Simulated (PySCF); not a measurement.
# C6H8NOS+: a tour of settings, part 2 of 2

PySCF 2.14.0. Atoms count from 0. Earlier steps stand in the parts before.

## 4. Indirect couplings: KT2/pcSseg-0

What the job is given:

```
{"job": {"kind": "j", "xc": "KT2", "basis": "pcSseg-0", "scf": {"aux": "def2-universal-jfit", "max_cycle": 76}}, "charge": 1, "multiplicity": 1}
C     -0.580895    -0.432066     1.530613
C     -0.237478     0.133173     1.101199
O     -0.051572     0.702772     1.308305
C     -0.118538    -0.047443     0.334774
C      0.203739     0.386199    -0.143075
N      0.250550     0.103669    -0.801219
C      0.574946     0.472653    -1.384294
C     -0.028623    -0.536970    -0.842678
S     -0.365345    -0.829937    -0.070911
H     -0.253175    -0.906023     1.534610
H     -0.651174    -0.246885     2.070334
H     -1.094043    -0.570429     1.308224
H      0.407073     0.905517    -0.027719
H      0.535584     0.159953    -1.865634
H      0.312735     0.980234    -1.465483
H      1.131594     0.572490    -1.268562
H     -0.039080    -0.840542    -1.323727
```

Level: KT2/pcSseg-0 indirect spin-spin coupling, non-relativistic, gas phase.

Log:

```text
final grid: 144176 points
cycle   1  E = -744.7809985853  dE =  3.831e+01  |g| = 3.598e+00  |ddm| = 6.478e+01
cycle   2  E = -731.0551682753  dE =  1.373e+01  |g| = 8.976e+00  |ddm| = 1.672e+03
cycle   3  E = -747.2326098028  dE = -1.618e+01  |g| = 8.074e-01  |ddm| = 1.670e+03
cycle   4  E = -746.9355529914  dE =  2.971e-01  |g| = 1.283e+00  |ddm| = 1.909e+02
cycle   5  E = -747.2748993560  dE = -3.393e-01  |g| = 6.384e-01  |ddm| = 1.829e+02
cycle   6  E = -747.3608634224  dE = -8.596e-02  |g| = 1.133e-01  |ddm| = 3.952e+01
cycle   7  E = -747.3633702265  dE = -2.507e-03  |g| = 7.869e-02  |ddm| = 2.208e+01
cycle   8  E = -747.3652613199  dE = -1.891e-03  |g| = 9.191e-03  |ddm| = 7.441e+00
cycle   9  E = -747.3652811110  dE = -1.979e-05  |g| = 3.126e-03  |ddm| = 7.115e-01
cycle  10  E = -747.3652834535  dE = -2.342e-06  |g| = 1.064e-03  |ddm| = 1.576e-01
cycle  11  E = -747.3652837542  dE = -3.007e-07  |g| = 2.531e-04  |ddm| = 8.798e-02
cycle  12  E = -747.3652837718  dE = -1.761e-08  |g| = 4.971e-05  |ddm| = 2.910e-02
cycle  13  E = -747.3652837723  dE = -4.864e-10  |g| = 1.814e-05  |ddm| = 3.624e-03
converged SCF energy = -747.3652837723

Indirect spin-spin couplings (Hz)
  i      j    bonds     total        FC       PSO       DSO        SD
  0 C    9 H    1     74.281    64.862    -5.918    15.337         -
  0 C   10 H    1     97.810    89.828    -6.673    14.655         -
  0 C   11 H    1     74.273    64.899    -5.991    15.366         -
  0 C   12 H    4     12.119    13.554     1.257    -2.692         -
  0 C   13 H    6     -3.964    -2.698     0.873    -2.139         -
  0 C   14 H    6     -6.334    -5.109     0.658    -1.882         -
  0 C   15 H    6     -8.789    -7.590     0.656    -1.855         -
  0 C   16 H    5     27.110    28.686     1.263    -2.840         -
  1 C    9 H    2     -7.214    -6.736    -3.134     2.656         -
  1 C   10 H    2    -17.506   -15.174    -4.276     1.944         -
  1 C   11 H    2     -7.180    -6.721    -3.097     2.638         -
  1 C   12 H    3     11.640    10.623    -0.083     1.099         -
  1 C   13 H    5     -2.073    -0.146     0.426    -2.354         -
  1 C   14 H    5     -0.419     0.499     0.492    -1.410         -
  1 C   16 H    4     -4.472    -2.313     1.250    -3.409         -
  2 O    9 H    3     -4.467    -7.996     1.530     1.999         -
  2 O   10 H    3    -58.853   -60.649     1.944    -0.147         -
  2 O   11 H    3     -5.202    -8.684     1.431     2.052         -
  2 O   12 H    4    -10.558    -8.528    -0.152    -1.878         -
  2 O   13 H    6      1.895     0.897    -0.174     1.171         -
  2 O   14 H    6      1.146     1.495    -0.768     0.419         -
  2 O   15 H    6      1.839     2.152    -0.780     0.467         -
  2 O   16 H    5     -8.698    -8.661    -1.841     1.805         -
  3 C    9 H    3     51.515    49.830    -0.756     2.441         -
  3 C   10 H    3    169.225   170.174     1.483    -2.432         -
  3 C   11 H    3     54.751    53.087    -0.862     2.526         -
  3 C   12 H    2     86.562    97.424   -11.973     1.111         -
  3 C   13 H    4     -5.459    -2.499     0.034    -2.994         -
  3 C   14 H    4    -13.747   -10.950    -1.049    -1.749         -
  3 C   15 H    4    -19.270   -16.382    -1.122    -1.766         -
  3 C   16 H    3     71.000    76.775    -1.306    -4.468         -
  4 C    9 H    4      2.401     3.514     0.752    -1.865         -
  4 C   10 H    4     22.327    23.728     1.291    -2.692         -
  4 C   11 H    4      3.038     4.323     0.692    -1.977         -
  4 C   12 H    1     32.238    21.392   -10.864    21.710         -
  4 C   13 H    3     13.928    16.769     1.238    -4.078         -
  4 C   14 H    3     18.141    19.254    -2.185     1.072         -
  4 C   15 H    3     14.433    15.676    -2.045     0.802         -
  4 C   16 H    3     12.766    18.825    -0.894    -5.165         -
  5 N    9 H    5      2.830     2.077    -0.061     0.815         -
  5 N   10 H    5      9.117     8.376    -0.323     1.064         -
  5 N   11 H    5      3.209     2.423    -0.058     0.845         -
  5 N   12 H    2    -10.879   -14.336     3.748    -0.292         -
  5 N   13 H    2      1.140     1.412     0.456    -0.728         -
  5 N   14 H    2      0.592     1.426     0.022    -0.855         -
  5 N   15 H    2      0.215     1.131    -0.058    -0.858         -
  5 N   16 H    2     -0.593    -3.766     3.091     0.082         -
  6 C    9 H    6     -6.228    -4.868     0.729    -2.089         -
  6 C   10 H    6    -24.162   -22.845     0.879    -2.196         -
  6 C   11 H    6     -6.466    -5.065     0.743    -2.144         -
  6 C   12 H    3     46.436    45.871    -0.256     0.821         -
  6 C   13 H    1     57.393    47.996    -6.111    15.508         -
  6 C   14 H    1     68.588    59.118    -5.849    15.319         -
  6 C   15 H    1     70.769    61.376    -5.902    15.295         -
  6 C   16 H    3     43.825    44.617    -0.928     0.136         -
  7 C    9 H    5     18.702    21.283    -0.229    -2.352         -
  7 C   10 H    5     30.039    32.448     0.682    -3.090         -
  7 C   11 H    5     20.520    23.173    -0.224    -2.428         -
  7 C   12 H    3      4.824     9.716    -0.107    -4.784         -
  7 C   13 H    3     43.003    43.072    -2.442     2.372         -
  7 C   14 H    3     -1.204     1.283     0.304    -2.792         -
  7 C   15 H    3     -2.940    -0.491     0.099    -2.548         -
  7 C   16 H    1     46.587    31.669    -5.928    20.845         -
  8 S    9 H    4     -8.145    -7.786    -1.092     0.733         -
  8 S   10 H    4    -47.497   -47.625     0.784    -0.656         -
  8 S   11 H    4     -9.163    -8.817    -1.162     0.816         -
  8 S   12 H    3     -5.990    -4.956     0.279    -1.312         -
  8 S   13 H    4      4.028     4.133     0.647    -0.752         -
  8 S   14 H    4      1.685     2.235     0.345    -0.896         -
  8 S   15 H    4      3.184     3.737     0.325    -0.878         -
  8 S   16 H    2      4.792    10.464    -5.273    -0.399         -
  9 H   10 H    2     -7.891    -9.042     8.808    -7.657         -
  9 H   11 H    2     -8.309   -11.765     8.649    -5.193         -
  9 H   12 H    5     -6.707    -0.341     3.555    -9.920         -
  9 H   13 H    7     -4.752     0.130     2.513    -7.395         -
  9 H   14 H    7     -3.570     1.347     2.946    -7.863         -
  9 H   15 H    7     -2.236     1.475     1.922    -5.633         -
  9 H   16 H    6     -8.787    -1.571     2.176    -9.391         -
 10 H   11 H    2     -7.448    -8.523     8.767    -7.692         -
 10 H   12 H    5     -9.157    -2.869     3.522    -9.810         -
 10 H   13 H    7     -4.539     0.510     3.191    -8.239         -
 10 H   14 H    7     -3.613     0.701     2.682    -6.996         -
 10 H   15 H    7     -3.142     1.167     2.694    -7.003         -
 10 H   16 H    6    -12.801    -5.375     3.844   -11.270         -
 11 H   12 H    5     -7.029    -0.422     3.766   -10.373         -
 11 H   13 H    7     -4.829     0.114     2.480    -7.424         -
 11 H   14 H    7     -3.063     0.910     2.096    -6.070         -
 11 H   15 H    7     -3.765     1.228     2.954    -7.946         -
 11 H   16 H    6     -9.024    -1.661     2.128    -9.491         -
 12 H   13 H    4     -5.684     3.396     5.501   -14.581         -
 12 H   14 H    4     11.150     6.882    -5.557     9.825         -
 12 H   15 H    4      9.718     6.372    -4.790     8.136         -
 12 H   16 H    4    -14.599    -0.077     5.939   -20.462         -
 13 H   14 H    2     -7.194    -6.656     7.672    -8.210         -
 13 H   15 H    2     -8.048    -7.631     7.746    -8.163         -
 13 H   16 H    4     19.734     9.768    -8.267    18.233         -
 14 H   15 H    2    -13.616   -14.736     8.796    -7.675         -
 14 H   16 H    4     -7.864    -1.133     3.486   -10.217         -
 15 H   16 H    4     -7.142    -1.002     3.092    -9.231         -
```

Wall time 31 s (1 thread of Arm Neoverse N1, shared host).

A normal end doesn't make this result sound: all coordinates were scaled by 0.529, as when Å and bohr are mixed up; the reference is near a triplet instability, so Fermi-contact and spin-dipole terms are unreliable.

## 5. Indirect couplings: PBE0/6-31G-J

What the job is given:

```
{"job": {"kind": "j", "xc": "PBE0", "basis": "6-31G-J", "scf": {"max_cycle": 60}}, "charge": 1, "multiplicity": 1}
C     -1.098100    -0.816760     2.893409
C     -0.448919     0.251745     2.081662
O     -0.097489     1.328491     2.473167
C     -0.224080    -0.089685     0.632843
C      0.385139     0.730055    -0.270464
N      0.473630     0.195971    -1.514591
C      1.086855     0.893483    -2.616812
C     -0.054107    -1.015066    -1.592965
S     -0.690633    -1.568879    -0.134048
H     -0.478591    -1.712709     2.900965
H     -1.230952    -0.466702     3.913675
H     -2.068134    -1.078315     2.473013
H      0.769514     1.711752    -0.052399
H      1.012447     0.302369    -3.526719
H      0.591181     1.852995    -2.770289
H      2.139119     1.082212    -2.398037
H     -0.073876    -1.588926    -2.502320
```

Level: PBE0/6-31G-J.

Log:

```text
KeyError: 'Element s (Z=16) not found in basis 6-31G-J version 0'
```

It took 0.04 s on 1 thread of Arm Neoverse N1, shared host.

Diagnosis: The basis 6-31G-J has no functions for an element of the molecule, so the input was refused before any integral. The remedy is to choose a basis that covers all elements.

## 6. What came out

This closing draws on all 2 parts.

```
                                      quantity                                            value
largest coupling of the table (PBE0/6-31++G**)                         1J(C,H) C7–H16, 221.9 Hz
                 property runs in this session  4, of which 1 failed and 2 gave unsound results
```

Single values in the summary come from the first run of each kind that ended normally (PBE0/6-31++G**), which need not be the best level. In the run at PBE0/6-31++G**, the largest coupling of the table is C7–H16, 221.9 Hz, of which the Fermi-contact term gives 221.4 Hz. Couplings across rotatable bonds belong to this one conformer; where others are populated, the observed values are averages. Couplings from bases without tight functions are rough.
